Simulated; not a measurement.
**B3Ru2: a trial structure relaxed**

Where does B3Ru2 go from the start given, A-type sesquioxide type (P-3m1, No. 164)?

Method: DFT PBE, scalar-relativistic, plane waves, PAW.

## Step 1: Starting point

The structure is trigonal, space group P-3m1 (No. 164). Conventional cell: a = 3.252 Å, b = 3.252 Å, c = 5.060 Å, α = 90.00°, β = 90.00°, γ = 120.00°. B (site symmetry -3m) is surrounded by 6 Ru at 2.25 Å. B (site symmetry 3m) has 4 Ru at 1.96 to 2.02 Å as nearest neighbours. Around Ru (site symmetry 3m) lie 7 B at 1.96 to 2.25 Å.

Coordinates:

```cif
data_structure
_symmetry_space_group_name_H-M 'P 1'
_symmetry_Int_Tables_number 1
_cell_length_a 3.2522
_cell_length_b 3.2522
_cell_length_c 5.0599
_cell_angle_alpha 90.000
_cell_angle_beta 90.000
_cell_angle_gamma 120.000
_cell_volume 46.35
loop_
_atom_site_label
_atom_site_type_symbol
_atom_site_fract_x
_atom_site_fract_y
_atom_site_fract_z
_atom_site_occupancy
B1 B 0.00000 0.00000 0.00000 1
B2 B 0.33333 0.66667 0.64500 1
B3 B 0.66667 0.33333 0.35500 1
Ru1 Ru 0.33333 0.66667 0.24500 1
Ru2 Ru 0.66667 0.33333 0.75500 1
```

## Step 2: A first look at the start

Contents of input.yaml:

```yaml
crystal:
  lattice:
    - [3.2521855671, 0.0, 0.0]
    - [-1.6260927835, 2.8164753189, 0.0]
    - [0.0, 0.0, 5.0598724686]
  atoms:
    - { symbol: B, position: [0.0, 0.0, 0.0] }
    - { symbol: B, position: [0.3333333333, 0.6666666667, 0.645] }
    - { symbol: B, position: [0.6666666667, 0.3333333333, 0.355] }
    - { symbol: Ru, position: [0.3333333333, 0.6666666667, 0.245] }
    - { symbol: Ru, position: [0.6666666667, 0.3333333333, 0.755] }
basis:
  ecutwfc: 420
kpoints:
  mp_grid: { grid: [6, 6, 4] }
hamiltonian:
  xc: pbe
scf:
  occupations: { method: gaussian, width: 0.1 }
  lower_state_search: "off"
output:
  forces: true
  stress: true
  eigenvalues: true
```

The run is started by

```bash
dft run input.yaml --threads 1 --pin off --max-ram 2560MiB --backend cpu --events-out ev --progress --plain --runs-dir out
```

The log of the run, cut to the lines that bear on the results:

```text
[...]
SCF converged after 6 iterations
Free energy (F): -12221.805959 eV
[...]
E sigma→0 (E₀):  -12221.801990 eV
Entropy (-TS):   -0.007939 eV (-1.588 meV/atom)
Fermi energy:    18.516208 eV
[...]
--- Forces (eV/Å), atoms counted from 1 ---
  atom   1  B      0.00000000    -0.00000000     0.00000000
  atom   2  B      0.00000000    -0.00000000    -0.42879181
  atom   3  B     -0.00000000     0.00000000     0.42879181
  atom   4  Ru    -0.00000000     0.00000000    -2.75668911
  atom   5  Ru     0.00000000    -0.00000000     2.75668911
[...]
--- Stress (GPa, compression-positive) ---
       48.657365       0.000000      -0.000000
        0.000000      48.657365      -0.000000
        0.000000      -0.000000      27.977893
  P = ⅓ Tr σ = 41.7642 GPa (417.642 kbar)
--- Band table (eV; the first three rows and the last of 24) ---
  k-point 0: bands = ["-54.0688", "-54.0431", "-24.3403", "-24.1771", "-24.1771", "-24.1333", "-24.1333", "-24.0846", "6.1796", "9.5009", "11.2304", "12.9267", "12.9267", "13.1843", "13.1843", "14.6679", "16.0420", "16.0420", "17.1825", "17.1825", "18.8783", "22.6458", "22.7166", [...]
[...]
```

It took 1.9 s on 1 thread of Intel Xeon Platinum 8259CL at 2.50GHz (Skylake/Cascade Lake), shared host; peak memory 0.38 GiB.

The probe gives pressure 41.8 GPa, largest force 2.76 eV/Å, gap on this mesh none (metal). With stress or forces this large, a rough relaxation on a coarse mesh goes ahead of the careful one.

(Part 1 of 3 ends here.)
